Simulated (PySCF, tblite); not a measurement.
# C8H12O2: Lewis adducts

Wanted: Lewis adducts for C8H12O2 (`COC(=O)[C@@H]1CC=CCC1`).

Computed with tblite 0.8.0 and PySCF 2.14.0 and routines of our own; the level stands in each step. Atoms count from 0.

## Step 1: The system as given

22 atoms, charge 0, multiplicity 1; geometry from: start built from the parent or by distance geometry.

## Step 2: Relaxing the molecule with GFN2-xTB

The job: settings as JSON, then the geometry in Å.

```
{"job": {"kind": "relax", "xc": "GFN2-xTB", "basis": "xTB"}, "charge": 0, "multiplicity": 1}
C      3.639300     0.419700    -0.568800
O      2.240500     0.696200    -0.287700
C      1.504600    -0.442800    -0.127300
O      1.904900    -1.564300    -0.258700
C      0.053200    -0.055900     0.206300
C     -0.775900    -1.295100     0.571000
C     -2.242100    -1.018600     0.616400
C     -2.792900     0.076000     0.092900
C     -2.013600     1.108800    -0.648100
C     -0.604300     0.675300    -0.979000
H      3.706400    -0.112100    -1.521500
H      4.130200     1.379000    -0.655500
H      4.079000    -0.139700     0.263800
H      0.100600     0.614200     1.058000
H     -0.441300    -1.633000     1.563500
H     -0.599900    -2.113900    -0.104900
H     -2.865700    -1.755600     1.129500
H     -3.882200     0.202800     0.167000
H     -2.546800     1.381600    -1.566200
H     -1.985400     2.023900    -0.020100
H     -0.617900     0.029700    -1.856700
H     -0.011700     1.562400    -1.276900
```

Launch:

```sh
OMP_NUM_THREADS=1 python redox_run.py task.json out
```

The driver reads the jobs from task.json and runs them one after another.

The log of the run:

```text
step      E/eV     max force
  0    -853.79359    1.597
  1    -853.87315    0.978
  2    -853.88903    0.605
  3    -853.89944    0.199
  4    -853.90760    0.250
  5    -853.91278    0.335
  6    -853.91655    0.142
  7    -853.91929    0.116
  8    -853.92106    0.123
  9    -853.92253    0.090
 10    -853.92367    0.078
 11    -853.92474    0.082
 12    -853.92576    0.085
 13    -853.92666    0.073
 14    -853.92740    0.063
 15    -853.92810    0.074
 16    -853.92875    0.077
 17    -853.92931    0.059
 18    -853.92975    0.068
 19    -853.93021    0.069
 20    -853.93080    0.070
 21    -853.93149    0.070
 22    -853.93214    0.071
 23    -853.93268    0.054
 24    -853.93312    0.062
 25    -853.93349    0.049
 26    -853.93376    0.031
 27    -853.93396    0.033
 28    -853.93416    0.043
 29    -853.93438    0.049
 30    -853.93461    0.039
 31    -853.93480    0.028
 32    -853.93495    0.039
 33    -853.93511    0.044
 34    -853.93529    0.040
 35    -853.93551    0.032
 36    -853.93577    0.034
 37    -853.93608    0.047
 38    -853.93640    0.052
 39    -853.93671    0.045
 40    -853.93699    0.035
 41    -853.93722    0.038
 42    -853.93742    0.039
 43    -853.93757    0.026
 44    -853.93768    0.029
 45    -853.93780    0.033
 46    -853.93792    0.030
 47    -853.93802    0.025
 48    -853.93810    0.019
 49    -853.93817    0.018
 50    -853.93824    0.022
 51    -853.93831    0.021
 52    -853.93836    0.016
 53    -853.93841    0.022
 54    -853.93846    0.025
 55    -853.93853    0.025
 56    -853.93859    0.019
 57    -853.93866    0.021
 58    -853.93873    0.021
 59    -853.93880    0.026
 60    -853.93889    0.021
 61    -853.93895    0.020
 62    -853.93901    0.020
 63    -853.93908    0.022
 64    -853.93918    0.028
 65    -853.93932    0.029
 66    -853.93950    0.037
 67    -853.93969    0.032
 68    -853.93989    0.066
 69    -853.94006    0.070
 70    -853.94036    0.038
 71    -853.94070    0.037
 72    -853.94088    0.028
 73    -853.94103    0.047
 74    -853.94115    0.045
 75    -853.94126    0.032
 76    -853.94132    0.018
 77    -853.94137    0.016
 78    -853.94141    0.014
 79    -853.94144    0.022
 80    -853.94146    0.015
 81    -853.94149    0.014
 82    -853.94153    0.016
 83    -853.94156    0.020
 84    -853.94159    0.021
 85    -853.94163    0.022
 86    -853.94167    0.022
 87    -853.94171    0.017
 88    -853.94175    0.012
 89    -853.94178    0.012
 90    -853.94181    0.012
 91    -853.94184    0.012
 92    -853.94187    0.012
 93    -853.94190    0.013
 94    -853.94194    0.012
 95    -853.94199    0.014
 96    -853.94203    0.016
 97    -853.94208    0.015
 98    -853.94213    0.014
 99    -853.94219    0.016
100    -853.94224    0.016
101    -853.94229    0.015
102    -853.94233    0.015
103    -853.94237    0.024
104    -853.94242    0.016
105    -853.94248    0.016
106    -853.94252    0.011
107    -853.94255    0.010
```

The steps of the relaxation: (not every step is listed)

| step | energy from step 0 (eV) | largest force (eV/Å) |
| --- | --- | --- |
| 0 | 0.0000 | 1.5967 |
| 1 | -0.0796 | 0.9778 |
| 2 | -0.0954 | 0.6045 |
| 3 | -0.1059 | 0.1986 |
| 4 | -0.1140 | 0.2497 |
| 5 | -0.1192 | 0.3350 |
| 6 | -0.1230 | 0.1416 |
| 7 | -0.1257 | 0.1156 |
| 8 | -0.1275 | 0.1233 |
| 17 | -0.1357 | 0.0589 |
| 26 | -0.1402 | 0.0305 |
| 35 | -0.1419 | 0.0317 |
| 44 | -0.1441 | 0.0292 |
| 53 | -0.1448 | 0.0225 |
| 62 | -0.1454 | 0.0202 |
| 71 | -0.1471 | 0.0371 |
| 80 | -0.1479 | 0.0153 |
| 89 | -0.1482 | 0.0116 |
| 98 | -0.1485 | 0.0143 |
| 102 | -0.1487 | 0.0147 |
| 103 | -0.1488 | 0.0236 |
| 104 | -0.1488 | 0.0163 |
| 105 | -0.1489 | 0.0164 |
| 106 | -0.1489 | 0.0111 |
| 107 | -0.1490 | 0.0100 |

Close pairs (by a distance rule), those that changed most:

| bond | before (Å) | after (Å) | change (Å) |
| --- | --- | --- | --- |
| C0–O1 | 1.453 | 1.421 | -0.032 |
| O1–C2 | 1.366 | 1.340 | -0.026 |
| C2–C4 | 1.539 | 1.513 | -0.025 |
| C5–H15 | 1.076 | 1.095 | +0.019 |
| C7–H17 | 1.099 | 1.081 | -0.018 |
| C9–H21 | 1.108 | 1.092 | -0.016 |
| C8–H19 | 1.110 | 1.095 | -0.015 |
| C8–C9 | 1.511 | 1.525 | +0.014 |

The final coordinates are the input of the step that follows.

## Step 3: Harmonic vibrations with GFN2-xTB

The job: settings as JSON, then the geometry in Å.

```
{"job": {"kind": "ir", "xc": "GFN2-xTB", "basis": "xTB"}, "charge": 0, "multiplicity": 1}
C      3.659610     0.394938    -0.423349
O      2.310255     0.609519    -0.031121
C      1.451739    -0.391918    -0.265036
O      1.770454    -1.434164    -0.773731
C      0.047319    -0.010389     0.149495
C     -0.729814    -1.241459     0.616948
C     -2.204045    -0.989662     0.664140
C     -2.791598     0.056785     0.109292
C     -2.042878     1.110437    -0.647686
C     -0.660600     0.614987    -1.061053
H      3.697858    -0.060259    -1.414806
H      4.138661     1.370786    -0.426712
H      4.155396    -0.268367     0.288207
H      0.111663     0.736410     0.945461
H     -0.381056    -1.549799     1.606324
H     -0.520242    -2.069968    -0.068123
H     -2.787069    -1.734435     1.188118
H     -3.860681     0.195684     0.190579
H     -2.612651     1.401168    -1.533434
H     -1.947307     2.002398    -0.019293
H     -0.759143    -0.144569    -1.839072
H     -0.066694     1.440650    -1.458218
```

The log of the run:

```text
mode    cm-1     km/mol
  1      11.3      0.08
  2      26.5      1.79
  3      84.9      1.12
  4     114.7      0.42
  5     169.8      1.96
  6     226.0      5.17
  7     258.0      7.57
  8     299.8      5.10
  9     336.8      7.55
 10     373.0      0.32
 11     464.2      0.75
 12     498.1      0.01
 13     653.6      5.33
 14     695.5     35.41
 15     717.3     11.90
 16     763.3      4.46
 17     841.9      3.84
 18     911.7      1.96
 19     921.6      0.34
 20     947.3      8.72
 21     961.1      7.31
 22     968.6     19.31
 23     999.5      3.51
 24    1032.3      4.50
 25    1064.5      1.34
 26    1102.6     10.73
 27    1117.3     10.45
 28    1120.4     33.15
 29    1128.1     19.79
 30    1139.3    160.42
 31    1156.3     55.37
 32    1191.3     61.13
 33    1206.5     20.24
 34    1236.4      1.92
 35    1264.3     59.70
 36    1288.3     15.84
 37    1329.1      1.94
 38    1331.1      3.32
 39    1349.2      8.33
 40    1355.3      9.04
 41    1385.2      9.09
 42    1443.3      7.04
 43    1464.3      4.12
 44    1465.6      5.20
 45    1471.6      3.81
 46    1484.0      2.11
 47    1737.1      8.33
 48    1775.4    377.42
 49    2930.4     26.20
 50    2937.9     10.65
 51    2959.2     22.88
 52    2966.7     23.45
 53    2972.1     40.60
 54    2977.5     14.53
 55    2978.4     69.06
 56    2989.6     13.11
 57    2990.8     48.86
 58    3040.3     10.49
 59    3058.2     21.64
 60    3073.7     95.19
ZPE 483.040  H(298)-E 512.950  G(298)-E 388.244 kJ/mol  S 418.27 J/(mol K)
```

The strongest bands and the atoms that carry them (share of the mass-weighted mode):

| cm⁻¹ | km/mol | atoms |
| --- | --- | --- |
| 1139 | 160.4 | C2 23 %, O1 20 %, C0 13 %, H11 12 % |
| 1156 | 55.4 | O1 25 %, H11 20 %, H10 17 %, C0 12 % |
| 1191 | 61.1 | H18 20 %, H19 14 %, C4 11 % |
| 1264 | 59.7 | H13 44 %, C4 12 % |
| 1775 | 377.4 | C2 63 %, O3 35 % |
| 2978 | 69.1 | H21 61 %, H20 11 % |
| 2991 | 48.9 | H20 75 %, H21 13 % |
| 3074 | 95.2 | H17 49 %, H16 43 % |

## Step 4: Optimising the geometry at PBE0-D3(BJ)/ma-def2-SVP

Settings changed since step 3:

```diff
@@ -1,2 +1,2 @@
-{"job": {"kind": "ir", "xc": "GFN2-xTB", "basis": "xTB"}, "charge": 0, "multiplicity": 1}
+{"job": {"xc": "PBE0", "basis": "ma-def2-SVP", "d3": "d3bj", "grid": 1, "kind": "geom"}, "charge": 0, "multiplicity": 1}
 C      3.659610     0.394938    -0.423349
```

The log of the run:

```text
step   0  E = -461.68771659  max force = 0.014775
step   1  E = -461.68979432  max force = 0.002364
step   2  E = -461.68985053  max force = 0.000649
step   3  E = -461.68986997  max force = 0.000612
step   4  E = -461.68987694  max force = 0.000138
optimisation converged
```

Wall time 2.6 min (1 thread of Arm Neoverse V1, shared host); peak memory 1.4 GiB.

Along the way:

| step | energy from step 0 (eV) | largest force component (eV/Å) |
| --- | --- | --- |
| 0 | 0.0000 | 0.7598 |
| 1 | -0.0565 | 0.1216 |
| 2 | -0.0581 | 0.0334 |
| 3 | -0.0586 | 0.0315 |
| 4 | -0.0588 | 0.0071 |

Close pairs (by a distance rule), those that changed most:

| bond | before (Å) | after (Å) | change (Å) |
| --- | --- | --- | --- |
| C6–C7 | 1.322 | 1.338 | +0.016 |
| C7–H17 | 1.081 | 1.095 | +0.014 |
| C6–H16 | 1.081 | 1.095 | +0.014 |
| C9–H20 | 1.092 | 1.104 | +0.012 |
| C8–H19 | 1.095 | 1.106 | +0.011 |
| C8–H18 | 1.093 | 1.103 | +0.011 |
| C4–H13 | 1.093 | 1.103 | +0.010 |
| C5–H14 | 1.093 | 1.103 | +0.010 |

The final coordinates are the input of the step that follows.

| at the end point | value |
| --- | --- |
| point group (found at 0.08 Å tolerance) | C1 |
| rotational constants (GHz, main isotopes) | 3.139, 0.780, 0.674 |
| dipole moment (D) | 1.89 |

## Step 5: Single point (C8H12O2): wB97X-D3(BJ)/ma-def2-SVP

Geometry: PBE0-D3(BJ)/ma-def2-SVP.

The job: settings as JSON, then the geometry in Å.

```
{"job": {"kind": "sp", "xc": "wB97X", "basis": "ma-def2-SVP", "d3": "d3bj", "grid": 2}, "charge": 0, "multiplicity": 1}
C      3.628816     0.461543    -0.482361
O      2.274658     0.661415    -0.112626
C      1.472356    -0.408465    -0.191178
O      1.863929    -1.495374    -0.535933
C      0.048826    -0.056350     0.161080
C     -0.740377    -1.283784     0.603124
C     -2.213210    -1.015013     0.660813
C     -2.793874     0.058326     0.111099
C     -2.033433     1.095633    -0.659793
C     -0.634450     0.622764    -1.035593
H      3.701466     0.087829    -1.514199
H      4.117335     1.438858    -0.396178
H      4.112178    -0.265216     0.187077
H      0.088773     0.679246     0.982276
H     -0.383681    -1.624545     1.589822
H     -0.527037    -2.121551    -0.084192
H     -2.832398    -1.746227     1.190898
H     -3.874845     0.197631     0.217913
H     -2.592761     1.365679    -1.571565
H     -1.976123     2.028267    -0.067192
H     -0.698736    -0.106607    -1.861278
H     -0.025264     1.466530    -1.393644
```

The log of the run:

```text
coarse grid: 18304 points
cycle   1  E = -462.1596552596  dE =  1.971e+00  |g| = 8.819e-01  |ddm| = 7.833e+00
cycle   2  E = -462.1101236623  dE =  4.953e-02  |g| = 1.104e+00  |ddm| = 3.044e+00
cycle   3  E = -462.3238992068  dE = -2.138e-01  |g| = 1.159e-01  |ddm| = 1.717e+00
cycle   4  E = -462.3258766301  dE = -1.977e-03  |g| = 6.960e-02  |ddm| = 3.406e-01
cycle   5  E = -462.3267951559  dE = -9.185e-04  |g| = 1.009e-02  |ddm| = 1.301e-01
cycle   6  E = -462.3268236594  dE = -2.850e-05  |g| = 3.456e-03  |ddm| = 3.318e-02
cycle   7  E = -462.3268278331  dE = -4.174e-06  |g| = 1.043e-03  |ddm| = 1.361e-02
final grid: 176544 points
cycle   8  E = -462.4025490410  dE = -3.330e-05  |g| = 7.379e-03  |ddm| = 1.005e-01
cycle   9  E = -462.4025481074  dE =  9.336e-07  |g| = 8.057e-03  |ddm| = 2.156e-02
cycle  10  E = -462.4025594404  dE = -1.133e-05  |g| = 4.883e-04  |ddm| = 1.023e-02
cycle  11  E = -462.4025594761  dE = -3.567e-08  |g| = 3.280e-04  |ddm| = 1.758e-03
cycle  12  E = -462.4025594961  dE = -2.000e-08  |g| = 8.378e-05  |ddm| = 9.518e-04
cycle  13  E = -462.4025594976  dE = -1.554e-09  |g| = 1.500e-05  |ddm| = 2.248e-04
converged SCF energy = -462.4025594976
```

Wall time 26 s (1 thread of Arm Neoverse V1, shared host); peak memory 1.1 GiB.

## Step 6: Optimising the geometry with GFN2-xTB

This step treats C8H13O2−, `CO[C@H]([O-])[C@@H]1CC=CCC1`.

The job: settings as JSON, then the geometry in Å.

```
{"job": {"kind": "relax", "xc": "GFN2-xTB", "basis": "xTB"}, "charge": -1, "multiplicity": 1}
C      3.645100     0.455400    -0.487600
O      2.263900     0.670100    -0.135600
C      1.489800    -0.416100    -0.188000
O      1.861400    -1.480800    -0.556500
C      0.045600    -0.060200     0.172400
C     -0.751400    -1.285500     0.594300
C     -2.212800    -1.009200     0.649800
C     -2.782400     0.067300     0.116100
C     -2.024400     1.088800    -0.661000
C     -0.643800     0.620100    -1.030300
H      3.694500     0.083900    -1.521100
H      4.108900     1.432100    -0.396300
H      4.101000    -0.262900     0.203700
H      0.096200     0.677300     0.973400
H     -0.391200    -1.607600     1.590300
H     -0.533400    -2.119600    -0.063200
H     -2.831200    -1.740100     1.193900
H     -3.878400     0.186200     0.214400
H     -2.594800     1.371500    -1.563200
H     -1.966800     2.031100    -0.058300
H     -0.706300    -0.094100    -1.856100
H     -0.028200     1.471400    -1.394400
H      1.807500    -0.631100     0.857400
```

The log of the run:

```text
step      E/eV     max force
  0    -869.23338   12.161
  1    -871.27789    5.519
  2    -871.83248    2.591
  3    -872.14676    1.837
  4    -872.22486    0.846
  5    -872.29442    0.830
  6    -872.31746    0.382
  7    -872.33096    0.315
  8    -872.34164    0.306
  9    -872.35196    0.317
 10    -872.35984    0.230
 11    -872.36630    0.169
 12    -872.37276    0.267
 13    -872.38019    0.380
 14    -872.38881    0.387
 15    -872.39665    0.265
 16    -872.40218    0.178
 17    -872.40611    0.157
 18    -872.40958    0.205
 19    -872.41309    0.200
 20    -872.41612    0.137
 21    -872.41852    0.140
 22    -872.42090    0.170
 23    -872.42384    0.205
 24    -872.42720    0.179
 25    -872.43027    0.106
 26    -872.43267    0.118
 27    -872.43466    0.122
 28    -872.43661    0.130
 29    -872.43861    0.108
 30    -872.44062    0.095
 31    -872.44270    0.102
 32    -872.44486    0.098
 33    -872.44696    0.100
 34    -872.44885    0.092
 35    -872.45069    0.089
 36    -872.45266    0.096
 37    -872.45463    0.119
 38    -872.45623    0.106
 39    -872.45737    0.106
 40    -872.45821    0.068
 41    -872.45891    0.069
 42    -872.45954    0.050
 43    -872.46020    0.047
 44    -872.46070    0.058
 45    -872.46134    0.057
 46    -872.46184    0.048
 47    -872.46234    0.051
 48    -872.46304    0.058
 49    -872.46411    0.102
 50    -872.46551    0.118
 51    -872.46694    0.087
 52    -872.46816    0.072
 53    -872.46902    0.134
 54    -872.46995    0.102
 55    -872.47085    0.074
 56    -872.47201    0.052
 57    -872.47238    0.051
 58    -872.47295    0.045
 59    -872.47331    0.043
 60    -872.47360    0.045
 61    -872.47390    0.041
 62    -872.47414    0.042
 63    -872.47435    0.033
 64    -872.47456    0.033
 65    -872.47483    0.045
 66    -872.47516    0.048
 67    -872.47556    0.050
 68    -872.47601    0.044
 69    -872.47660    0.068
 70    -872.47749    0.094
 71    -872.47863    0.089
 72    -872.47969    0.070
 73    -872.48050    0.066
 74    -872.48105    0.070
 75    -872.48178    0.084
 76    -872.48269    0.068
 77    -872.48386    0.047
 78    -872.48431    0.052
 79    -872.48516    0.052
 80    -872.48583    0.050
 81    -872.48637    0.047
 82    -872.48671    0.041
 83    -872.48704    0.044
 84    -872.48742    0.046
 85    -872.48780    0.039
 86    -872.48803    0.036
 87    -872.48833    0.029
 88    -872.48858    0.029
 89    -872.48878    0.025
 90    -872.48890    0.023
 91    -872.48900    0.025
 92    -872.48911    0.030
 93    -872.48925    0.027
 94    -872.48949    0.032
 95    -872.48970    0.038
 96    -872.48995    0.037
 97    -872.49021    0.043
 98    -872.49046    0.042
 99    -872.49069    0.034
100    -872.49096    0.039
101    -872.49129    0.042
102    -872.49169    0.042
103    -872.49212    0.059
104    -872.49261    0.059
105    -872.49312    0.068
106    -872.49393    0.060
107    -872.49531    0.086
108    -872.49649    0.064
109    -872.49322    0.516
110    -872.49824    0.078
111    -872.49927    0.061
112    -872.49514    0.548
113    -872.50139    0.050
114    -872.50243    0.049
115    -872.49791    0.507
116    -872.50404    0.054
117    -872.50483    0.053
118    -872.50482    0.320
119    -872.50653    0.057
120    -872.50707    0.069
121    -872.50811    0.136
122    -872.50854    0.067
123    -872.50877    0.031
124    -872.50904    0.024
125    -872.50926    0.018
126    -872.50939    0.026
127    -872.50945    0.014
128    -872.50949    0.013
129    -872.50952    0.010
130    -872.50954    0.010
131    -872.50957    0.012
132    -872.50959    0.011
133    -872.50961    0.017
134    -872.50963    0.012
135    -872.50965    0.011
136    -872.50967    0.008
```

Step by step: (not every step is listed)

| step | energy from step 0 (eV) | largest force (eV/Å) |
| --- | --- | --- |
| 0 | 0.0000 | 12.1608 |
| 1 | -2.0445 | 5.5187 |
| 2 | -2.5991 | 2.5913 |
| 3 | -2.9134 | 1.8374 |
| 4 | -2.9915 | 0.8462 |
| 5 | -3.0610 | 0.8302 |
| 6 | -3.0841 | 0.3821 |
| 7 | -3.0976 | 0.3152 |
| 8 | -3.1083 | 0.3064 |
| 20 | -3.1827 | 0.1369 |
| 32 | -3.2115 | 0.0984 |
| 44 | -3.2273 | 0.0576 |
| 56 | -3.2386 | 0.0519 |
| 68 | -3.2426 | 0.0440 |
| 80 | -3.2524 | 0.0497 |
| 92 | -3.2557 | 0.0299 |
| 104 | -3.2592 | 0.0592 |
| 116 | -3.2707 | 0.0535 |
| 128 | -3.2761 | 0.0128 |
| 131 | -3.2762 | 0.0121 |
| 132 | -3.2762 | 0.0107 |
| 133 | -3.2762 | 0.0168 |
| 134 | -3.2763 | 0.0121 |
| 135 | -3.2763 | 0.0114 |
| 136 | -3.2763 | 0.0083 |

Distances of close pairs at the start and the end, largest changes first:

| bond | before (Å) | after (Å) | change (Å) |
| --- | --- | --- | --- |
| O1–C2 | 1.335 | 1.561 | +0.226 |
| C2–O3 | 1.186 | 1.268 | +0.082 |
| C0–O1 | 1.441 | 1.381 | -0.060 |
| C2–C4 | 1.530 | 1.576 | +0.045 |
| C2–H22 | 1.114 | 1.140 | +0.027 |
| C8–C9 | 1.504 | 1.527 | +0.023 |
| C4–C9 | 1.544 | 1.522 | -0.022 |
| C8–H19 | 1.120 | 1.098 | -0.022 |

The end geometry stands in the next job.

## Step 7: Infrared spectrum with GFN2-xTB

The job: settings as JSON, then the geometry in Å.

```
{"job": {"kind": "ir", "xc": "GFN2-xTB", "basis": "xTB"}, "charge": -1, "multiplicity": 1}
C      3.234936     0.665302    -0.795019
O      2.430686     0.576424     0.324031
C      1.554089    -0.714920     0.331540
O      1.750430    -1.497262    -0.647331
C      0.093094    -0.146400     0.488229
C     -0.844136    -1.334550     0.680047
C     -2.278248    -1.002692     0.440079
C     -2.686324     0.105827    -0.155922
C     -1.739425     1.153560    -0.655307
C     -0.314977     0.615632    -0.764428
H      3.056757    -0.239491    -1.403077
H      2.994471     1.559763    -1.394312
H      4.300072     0.708701    -0.514789
H      0.063516     0.519713     1.357299
H     -0.723802    -1.756524     1.683375
H     -0.519613    -2.105837    -0.030279
H     -3.003763    -1.737916     0.777180
H     -3.745160     0.304173    -0.296147
H     -2.083514     1.522769    -1.629100
H     -1.761670     2.007507     0.034587
H     -0.231967    -0.072260    -1.608145
H      0.384956     1.436318    -0.927285
H      1.838388    -1.119532     1.358825
```

The log of the run:

```text
mode    cm-1     km/mol
  1      49.5      2.93
  2      67.1      3.62
  3      97.3      4.27
  4     154.8      3.80
  5     171.0      7.25
  6     225.4      1.34
  7     270.1      9.69
  8     305.7     20.79
  9     364.5      9.86
 10     370.1      6.69
 11     441.2     17.18
 12     482.9      2.12
 13     537.5    125.83
 14     638.3     65.51
 15     698.7     51.08
 16     728.9     68.17
 17     753.7     28.87
 18     813.5     21.63
 19     911.5      1.63
 20     916.4      8.92
 21     919.9      9.46
 22     958.4     13.91
 23     959.7      2.00
 24    1000.2      0.11
 25    1066.5     19.20
 26    1075.8    101.49
 27    1102.8      1.95
 28    1123.4      1.40
 29    1130.2     11.67
 30    1138.8     39.89
 31    1154.7      3.26
 32    1167.3     31.49
 33    1197.5      3.65
 34    1227.4      3.61
 35    1231.5      2.06
 36    1262.9     35.30
 37    1293.3      6.07
 38    1327.4     10.68
 39    1335.7      2.16
 40    1342.8     16.65
 41    1348.7     58.86
 42    1364.5     21.79
 43    1372.0     22.23
 44    1441.3    344.42
 45    1465.7      6.24
 46    1472.3      0.60
 47    1480.7      0.43
 48    1492.6      0.14
 49    1507.6     28.20
 50    1733.1     15.99
 51    2334.5    477.43
 52    2781.6    186.37
 53    2798.6     22.01
 54    2834.9    213.23
 55    2881.5     57.02
 56    2898.3      7.82
 57    2913.3    116.55
 58    2915.7    101.60
 59    2933.3     90.27
 60    2980.0     58.42
 61    2981.6     73.94
 62    2991.7     52.97
 63    3002.9    236.90
ZPE 502.076  H(298)-E 531.810  G(298)-E 409.804 kJ/mol  S 409.21 J/(mol K)
```

Which atoms move in the most intense modes:

| cm⁻¹ | km/mol | atoms |
| --- | --- | --- |
| 538 | 125.8 | O1 52 %, C2 12 %, O3 11 % |
| 1441 | 344.4 | C2 43 %, O3 17 %, H10 11 % |
| 2334 | 477.4 | H22 95 % |
| 2782 | 186.4 | H11 59 %, H12 32 % |
| 2835 | 213.2 | H12 60 %, H11 35 % |
| 2913 | 116.5 | H13 76 % |
| 2916 | 101.6 | H18 59 %, H19 28 % |
| 3003 | 236.9 | H17 48 %, H16 43 % |

(Continued in part 2 of 3.)
